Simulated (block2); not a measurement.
# InCl (SMILES [Cl][In]): DMRG/ANO-RCC-MB, part 2 of 2

block2 0.5.4.

**3. The doublet cation: the energy at DMRG/ANO-RCC-MB**

Contents of mol.xyz:

```xyz
2
ClIn
Cl     0.000000     0.000000    -0.013930
In     0.000000     0.000000     2.399590
```

Contents of dmrg.py:

```python
import numpy as np
from pyscf import cc, dft, gto, mcscf, mp, scf
from pyblock2._pyscf.ao2mo import integrals as itg
from pyblock2.driver.core import DMRGDriver, SymmetryTypes

geom = "mol.xyz"
mol = gto.M(
    atom=geom,
    basis="ano-rcc-mb",
    charge=1,
    spin=1,
    verbose=3,
)
print("nao = %d" % (mol.nao))
mf = scf.ROHF(mol)
mf.conv_tol = 1e-10
mf.max_cycle = 200
mf.kernel()
if not mf.converged:
    mf = mf.newton().run(mf.mo_coeff, mf.mo_occ)
print(f"SCF energy = {mf.e_tot:.10f}")
# single-reference ladder for comparison
ref = scf.UHF(mol).run(mf.make_rdm1(), conv_tol=1e-10)
pt = mp.MP2(ref, frozen=23).run()
mycc = cc.CCSD(ref, frozen=23)
mycc.max_cycle = 150
mycc.kernel()
print(f"E(MP2) = {pt.e_tot:.10f}")
if mycc.converged:
    print("E(CCSD) = %.10f" % (mycc.e_tot))
    print(f"CCSD(T) total energy = {mycc.e_tot + mycc.ccsd_t():.10f}")
# a few density functionals on the same geometry and basis
ks = dft.UKS(mol, xc="tpssh").set(conv_tol=1e-9, verbose=3).run(mf.make_rdm1())
if ks.converged:
    print(f"E(TPSSh) = {ks.e_tot:.8f}")
ks = dft.UKS(mol, xc="bhandhlyp").set(conv_tol=1e-9, verbose=3).run(mf.make_rdm1())
if ks.converged:
    print(f"E(BHLYP) = {ks.e_tot:.8f}")
ks = dft.UKS(mol, xc="lda,vwn5").set(conv_tol=1e-9, verbose=3).run(mf.make_rdm1())
if ks.converged:
    print("E(SVWN5) = %.8f" % (ks.e_tot))
# rotate to MP2 natural orbitals
occ_no, mo = mcscf.addons.make_natural_orbitals(mp.MP2(mf.to_uhf(), frozen=23).run())
mf.mo_coeff = mo
ncas, n_elec, spin, ecore, h1e, g2e, orb_sym = itg.get_rhf_integrals(mf, ncore=23, ncas=13, pg_symm=False, g2e_symm=1)
drv = DMRGDriver(scratch="./tmp", symm_type=SymmetryTypes.SU2, stack_mem=1500 << 20, n_threads=1)
# orbital ordering
idx = drv.orbital_reordering(h1e, g2e, method="gaopt")
print("orbital order:", idx.tolist())
h1e = h1e[np.ix_(idx, idx)]
g2e = g2e[np.ix_(idx, idx, idx, idx)]
orb_sym = np.array(orb_sym)[idx]
drv.initialize_system(n_sites=ncas, n_elec=n_elec, spin=spin, orb_sym=orb_sym)
mpo = drv.get_qc_mpo(h1e=h1e, g2e=g2e, ecore=ecore, iprint=1)
occs = np.array([1.7] * 9 + [1.0] * 1 + [0.3] * 3)[idx]
mps = drv.get_random_mps(tag="GS", bond_dim=18, nroots=1, occs=occs)
bond_dims = [18] * 4 + [37] * 3 + [75] * 3 + [150] * 4
noises = [0.001] * 4 + [0.0001] * 3 + [0.0001] * 3 + [1e-05] * 4 + [0]
thrds = [1e-09] * 14
e = drv.dmrg(mpo, mps, n_sweeps=20, tol=1e-07, bond_dims=bond_dims, noises=noises, thrds=thrds, iprint=1)
ms, dws, es = drv.get_dmrg_results()
print("discarded weight = %.3e" % (dws[-1]))
print(f"total energy = {e:.10f}")
dm1 = drv.get_1pdm(mps)
print("NOONs =", np.round(np.linalg.eigvalsh(dm1)[::-1], 5).tolist())
c_act = mf.mo_coeff[:, 23:36][:, idx]
dm_ao = c_act @ dm1 @ c_act.T + 2 * mf.mo_coeff[:, :23] @ mf.mo_coeff[:, :23].T
print("dipole / D =", np.round(scf.hf.dip_moment(mol, dm_ao, verbose=0), 4).tolist())
print("largest bipartite entropy = %.4f" % (max(drv.get_bipartite_entanglement(mps))))
csf, coef = drv.get_csf_coefficients(mps, cutoff=0.05, iprint=1)
print(f"leading coefficient squared = {np.max(np.abs(coef)) ** 2:.4f}")
# exact diagonalisation in the same space
ci = mcscf.CASCI(mf, 13, (10, 9))
ci.fix_spin_(ss=0.75)
ci.fcisolver.conv_tol = 1e-10
ci.fcisolver.max_cycle = 200
ci.kernel()
print(f"exact diagonalisation = {ci.e_tot:.10f}")
```

The run is started by

```
$ python dmrg.py
```

Output:

```text
nao = 36
converged SCF energy = -6046.35995450949
SCF energy = -6046.3599545095
converged SCF energy = -6046.36053796163  <S^2> = 0.75428995  2S+1 = 2.0042854
E(UMP2) = -6046.37796913369  E_corr = -0.0174311720594979
E(SCS-UMP2) = -6046.37845669734  E_corr = -0.0179187357085905
E(UCCSD) = -6046.384266407486  E_corr = -0.02372844585941947
E(MP2) = -6046.3779691337
E(CCSD) = -6046.3842664075
UCCSD(T) correction = -0.00233842185146808
CCSD(T) total energy = -6046.3866048293
converged SCF energy = -6049.50606815629  <S^2> = 0.75178811  2S+1 = 2.0017873
E(TPSSh) = -6049.50606816
converged SCF energy = -6049.72050045196  <S^2> = 0.75303173  2S+1 = 2.0030294
E(BHLYP) = -6049.72050045
converged SCF energy = -6042.36443650734  <S^2> = 0.75112102  2S+1 = 2.0011207
E(SVWN5) = -6042.36443651
E(UMP2) = -6046.37715404687  E_corr = -0.0171995373815215
E(SCS-UMP2) = -6046.37763709431  E_corr = -0.0176825848150011
orbital order: [6, 5, 7, 8, 10, 12, 9, 11, 0, 3, 1, 2, 4]
integral symmetrize error =  0.0
integral cutoff error =  0.0
mpo terms =      16524

Build MPO | Nsites =    13 | Nterms =      16524 | Algorithm = FastBIP | Cutoff = 1.00e-20
 Site =     0 /    13 .. Mmpo =    14 DW = 0.00e+00 NNZ =       14 SPT = 0.0000 Tmvc = 0.001 T = 0.003
 Site =     1 /    13 .. Mmpo =    48 DW = 0.00e+00 NNZ =      213 SPT = 0.6830 Tmvc = 0.001 T = 0.004
 Site =     2 /    13 .. Mmpo =    70 DW = 0.00e+00 NNZ =      442 SPT = 0.8685 Tmvc = 0.001 T = 0.004
 Site =     3 /    13 .. Mmpo =   100 DW = 0.00e+00 NNZ =      774 SPT = 0.8894 Tmvc = 0.001 T = 0.005
 Site =     4 /    13 .. Mmpo =   138 DW = 0.00e+00 NNZ =     1132 SPT = 0.9180 Tmvc = 0.002 T = 0.005
 Site =     5 /    13 .. Mmpo =   184 DW = 0.00e+00 NNZ =     1502 SPT = 0.9408 Tmvc = 0.002 T = 0.006
 Site =     6 /    13 .. Mmpo =   184 DW = 0.00e+00 NNZ =     7164 SPT = 0.7884 Tmvc = 0.002 T = 0.009
 Site =     7 /    13 .. Mmpo =   138 DW = 0.00e+00 NNZ =     1506 SPT = 0.9407 Tmvc = 0.001 T = 0.003
 Site =     8 /    13 .. Mmpo =   100 DW = 0.00e+00 NNZ =     1137 SPT = 0.9176 Tmvc = 0.000 T = 0.002
 Site =     9 /    13 .. Mmpo =    70 DW = 0.00e+00 NNZ =      767 SPT = 0.8904 Tmvc = 0.000 T = 0.002
 Site =    10 /    13 .. Mmpo =    48 DW = 0.00e+00 NNZ =      445 SPT = 0.8676 Tmvc = 0.000 T = 0.001
 Site =    11 /    13 .. Mmpo =    14 DW = 0.00e+00 NNZ =      209 SPT = 0.6890 Tmvc = 0.000 T = 0.001
 Site =    12 /    13 .. Mmpo =     1 DW = 0.00e+00 NNZ =       14 SPT = 0.0000 Tmvc = 0.000 T = 0.000
Ttotal =      0.044 Tmvc-total = 0.011 MPO bond dimension =   184 MaxDW = 0.00e+00
NNZ =        15319 SIZE =       134332 SPT = 0.8860

Rank =     0 Ttotal =      0.045 MPO method = FastBipartite bond dimension =     184 NNZ =        15319 SIZE =       134332 SPT = 0.8860

Sweep =    0 | Direction =  forward | Bond dimension =   18 | Noise =  1.00e-03 | Dav threshold =  1.00e-09
Time elapsed =      0.220 | E =   -6046.3728222184 | DW = 2.13769e-04

Sweep =    1 | Direction = backward | Bond dimension =   18 | Noise =  1.00e-03 | Dav threshold =  1.00e-09
Time elapsed =      0.439 | E =   -6046.3831696020 | DE = -1.03e-02 | DW = 5.92486e-04

Sweep =    2 | Direction =  forward | Bond dimension =   18 | Noise =  1.00e-03 | Dav threshold =  1.00e-09
Time elapsed =      0.662 | E =   -6046.3838782054 | DE = -7.09e-04 | DW = 6.02727e-04

Sweep =    3 | Direction = backward | Bond dimension =   18 | Noise =  1.00e-03 | Dav threshold =  1.00e-09
Time elapsed =      0.869 | E =   -6046.3842223619 | DE = -3.44e-04 | DW = 6.15871e-04

Sweep =    4 | Direction =  forward | Bond dimension =   37 | Noise =  1.00e-04 | Dav threshold =  1.00e-09
Time elapsed =      1.187 | E =   -6046.3850557908 | DE = -8.33e-04 | DW = 1.52286e-05

Sweep =    5 | Direction = backward | Bond dimension =   37 | Noise =  1.00e-04 | Dav threshold =  1.00e-09
Time elapsed =      1.615 | E =   -6046.3862969321 | DE = -1.24e-03 | DW = 2.98962e-05

Sweep =    6 | Direction =  forward | Bond dimension =   37 | Noise =  1.00e-04 | Dav threshold =  1.00e-09
Time elapsed =      2.030 | E =   -6046.3867606187 | DE = -4.64e-04 | DW = 3.57199e-05

Sweep =    7 | Direction = backward | Bond dimension =   75 | Noise =  1.00e-04 | Dav threshold =  1.00e-09
Time elapsed =      2.742 | E =   -6046.3871046044 | DE = -3.44e-04 | DW = 2.02538e-06

Sweep =    8 | Direction =  forward | Bond dimension =   75 | Noise =  1.00e-04 | Dav threshold =  1.00e-09
Time elapsed =      3.780 | E =   -6046.3871242300 | DE = -1.96e-05 | DW = 2.57372e-06

Sweep =    9 | Direction = backward | Bond dimension =   75 | Noise =  1.00e-04 | Dav threshold =  1.00e-09
Time elapsed =      4.762 | E =   -6046.3871262931 | DE = -2.06e-06 | DW = 2.63581e-06

Sweep =   10 | Direction =  forward | Bond dimension =  150 | Noise =  1.00e-05 | Dav threshold =  1.00e-09
Time elapsed =      6.636 | E =   -6046.3871363109 | DE = -1.00e-05 | DW = 6.68183e-08

Sweep =   11 | Direction = backward | Bond dimension =  150 | Noise =  1.00e-05 | Dav threshold =  1.00e-09
Time elapsed =      9.116 | E =   -6046.3871367844 | DE = -4.73e-07 | DW = 1.08450e-07

Sweep =   12 | Direction =  forward | Bond dimension =  150 | Noise =  1.00e-05 | Dav threshold =  1.00e-09
Time elapsed =     11.537 | E =   -6046.3871369854 | DE = -2.01e-07 | DW = 8.97874e-08

Sweep =   13 | Direction = backward | Bond dimension =  150 | Noise =  1.00e-05 | Dav threshold =  1.00e-09
Time elapsed =     14.039 | E =   -6046.3871369860 | DE = -6.75e-10 | DW = 1.09242e-07

Sweep =   14 | Direction =  forward | Bond dimension =  150 | Noise =  0.00e+00 | Dav threshold =  1.00e-08
Time elapsed =     16.390 | E =   -6046.3871369908 | DE = -4.72e-09 | DW = 4.28252e-08

discarded weight = 4.283e-08
total energy = -6046.3871369908
NOONs = [1.99967, 1.99965, 1.99965, 1.9996, 1.9996, 1.99897, 1.98182, 1.98182, 1.95752, 1.00027, 0.02931, 0.02606, 0.02606]
dipole / D = [-0.0, -0.0, 13.5128]
largest bipartite entropy = 0.3539
mps center changed (temporarily)
DTRIE T =      0.002
Number of CSF =         10 (cutoff =      0.05)
Sum of weights of included CSF =    0.975370876967150

CSF          0 222200-022222  =    0.970637173405203
CSF          1 +2220--022222  =   -0.074034177647513
CSF          2 22+200--22222  =    0.074033869686934
CSF          3 222020-022222  =   -0.069292417519720
CSF          4 222-002022222  =    0.061114679098896
CSF          5 222-000222222  =   -0.054024234973051
CSF          6 222-020022222  =   -0.054024223252027
CSF          7 +22-+--022222  =    0.051646509325930
CSF          8 22+-+0--22222  =   -0.051646305227430
CSF          9 2220-02022222  =    0.050634974984173
leading coefficient squared = 0.9421
CASCI E = -6046.38713714094  E(CI) = -91.6591928519538  S^2 = 0.7500000
exact diagonalisation = -6046.3871371409
```

Wall time 46 s (1 thread of AMD EPYC 7R43 (Zen 3), shared host); peak memory 0.37 GiB.

**4. Outcome**

What follows sums up all 2 parts.

At DMRG/ANO-RCC-MB, 23 core orbitals frozen:

| quantity | value |
| --- | --- |
| run 1, DMRG/ANO-RCC-MB: total energy | -6046.65136 Eh |
| run 1, DMRG/ANO-RCC-MB: T1 diagnostic of the CCSD step | 0.011 |
| doublet cation: total energy | -6046.38714 Eh |
| vertical ionisation energy (to the doublet cation) | 7.190 eV |

**Reading.** Removing an electron at fixed nuclei costs 7.19 eV (694 kJ/mol). In a minimal basis such a difference can be off by several eV, whatever the method. The basis (run 1, DMRG/ANO-RCC-MB) was made for a relativistic Hamiltonian, but the run is non-relativistic. The basis (doublet cation) was made for a relativistic Hamiltonian, but the run is non-relativistic.
